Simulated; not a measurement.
# GaNH3 (SMILES [NH2][GaH]) at UPBE0/def2-TZVP

What is the vertical doublet–quartet gap of GaNH3 at UPBE0/def2-TZVP? 

The calculation is run with an electronic-structure code.

55 further runs of the same task are left out: 55 set aside as unsound or not needed.

## Step 1: Starting point

GaNH3: 5 atoms, total charge 0, spin state doublet. As SMILES, `[NH2][GaH]`. The shape is that of a PBE0-D4/def2-TZVP optimisation. This is one conformer, not always the lowest.

Bond lengths: N1–Ga2 1.825 Å, N1–H3 1.008 Å, N1–H4 1.006 Å, Ga2–H5 1.594 Å. Angles: N1–Ga2–H5 116.9°, Ga2–N1–H3 123.8°, Ga2–N1–H4 124.3°, H3–N1–H4 111.9°.

## Step 2: A single-point energy at UPBE0/def2-TZVP

File molecule.yaml:

```yaml
crystal:
  periodic: [false, false, false]
  atoms:
    - {symbol: "N", position_ang: [-0.211900, -0.684000, 0.064700]}
    - {symbol: Ga, position_ang: [0.815500, 0.782900, 0.417000]}
    - {symbol: H, position_ang: [-0.946800, -0.701300, -0.625100]}
    - {symbol: H, position_ang: [-0.115200, -1.569300, 0.532000]}
    - {symbol: H, position_ang: [0.508200, 2.097900, -0.430100]}
basis:
  gaussian: {orbitals: def2-TZVP}
magnetization: {spin_polarized: true, initial_magnetization: 1}
hamiltonian: {xc: pbe0}
accuracy: high
output: {orbitals: {seedname: orbitals}}
```

On the command line:

```bash
dft run molecule.yaml --threads 1 --pin off --max-ram 3480MiB --events-out events.jsonl --progress --plain --runs-dir runs
```

Standard output:

```text
Warning: RAYON_NUM_THREADS=1 ignored (pool sized by the plan → 1); use --threads N
Functional definition: PBE0
  name "PBE0"
  parameter a = 0.25
  parameter kappa = 0.804
  parameter beta = 0.06672455060314922
  exchange = (1 - a)*pbe_x(kappa = kappa, mu = beta*pi^2/3) + a*exact_x
  correlation = pbe_c(beta = beta)
1600 factors; integrals over basis functions are off by at most 4.6e-9 eV
mean field evaluation 1: about -53899.9710 eV, gradient 4.6e1 eV
mean field evaluation 2: about -53861.3788 eV, gradient 8.4e1 eV
mean field evaluation 4: about -53908.0180 eV, gradient 2.8e0 eV
mean field evaluation 8: about -53908.0567 eV, gradient 3.9e-1 eV
mean field evaluation 16: about -53908.0574 eV, gradient 4.0e-4 eV
mean field -53908.05738315 eV, -1981.0845686372 hartree, gradient 2.6e-8 eV, S^2 0.753554; 0 other end points of the search recorded, 0 dependent functions left out
reference -53908.05738559 eV, -1981.0845687267 hartree; 21, 20 occupied and 76, 77 virtual orbitals, 1600 factors
Total energy: -53908.05738559 eV, -1981.0845687267 hartree
```

It took 11 s on 1 thread of Arm Neoverse V1, shared host; peak memory 0.35 GiB.

## Step 3: The quartet at the same level

File molecule.yaml:

```yaml
crystal:
  periodic: [false, false, false]
  atoms:
    - {symbol: N, position_ang: [-0.211900, -0.684000, 0.064700]}
    - {symbol: Ga, position_ang: [0.815500, 0.782900, 0.417000]}
    - {symbol: H, position_ang: [-0.946800, -0.701300, -0.625100]}
    - {symbol: H, position_ang: [-0.115200, -1.569300, 0.532000]}
    - {symbol: H, position_ang: [0.508200, 2.097900, -0.430100]}
basis:
  gaussian: {orbitals: def2-TZVP}
magnetization: {spin_polarized: true, initial_magnetization: 3}
hamiltonian: {xc: {name: PBE0}}
accuracy: high
output: {orbitals: {seedname: orbitals}}
```

On the command line:

```bash
dft run molecule.yaml --threads 1 --pin off --max-ram 3480MiB --events-out events.jsonl --progress --plain --runs-dir runs
```

Standard output:

```text
Warning: RAYON_NUM_THREADS=1 ignored (pool sized by the plan → 1); use --threads N
Functional definition: PBE0
  name "PBE0"
  parameter a = 0.25
  parameter kappa = 0.804
  parameter beta = 0.06672455060314922
  exchange = (1 - a)*pbe_x(kappa = kappa, mu = beta*pi^2/3) + a*exact_x
  correlation = pbe_c(beta = beta)
1600 factors; integrals over basis functions are off by at most 4.6e-9 eV
mean field evaluation 1: about -53894.5024 eV, gradient 4.5e1 eV
mean field evaluation 2: about -53871.6352 eV, gradient 7.8e1 eV
mean field evaluation 4: about -53900.1837 eV, gradient 2.2e1 eV
mean field evaluation 8: about -53903.4181 eV, gradient 1.5e0 eV
mean field evaluation 16: about -53903.4500 eV, gradient 3.8e-3 eV
mean field evaluation 32: about -53903.4500 eV, gradient 5.3e-8 eV
mean field -53903.44997364 eV, -1980.9152494607 hartree, gradient 5.3e-8 eV, S^2 3.755448; 4 other end points of the search recorded, 0 dependent functions left out
reference -53903.44997616 eV, -1980.9152495533 hartree; 22, 19 occupied and 75, 78 virtual orbitals, 1600 factors
Total energy: -53903.44997616 eV, -1980.9152495533 hartree
```

It took 14 s on 1 thread of Arm Neoverse V1, shared host; peak memory 0.35 GiB.

## Step 4: Outcome

Level: UPBE0/def2-TZVP.

| quantity | value |
| --- | --- |
| doublet: total energy | -1981.08457 Eh |
| doublet: HOMO energy (highest over α and β) | -5.62 eV |
| doublet: LUMO energy (lowest over α and β) | -2.28 eV |
| doublet: ⟨S²⟩ | 0.754 |
| quartet: total energy | -1980.91525 Eh |
| quartet: HOMO energy (highest over α and β) | -2.98 eV |
| quartet: ⟨S²⟩ | 3.755 |
| vertical energy of the quartet above the doublet | 4.607 eV |

At this shape the quartet lies 4.61 eV (445 kJ/mol) above the doublet.
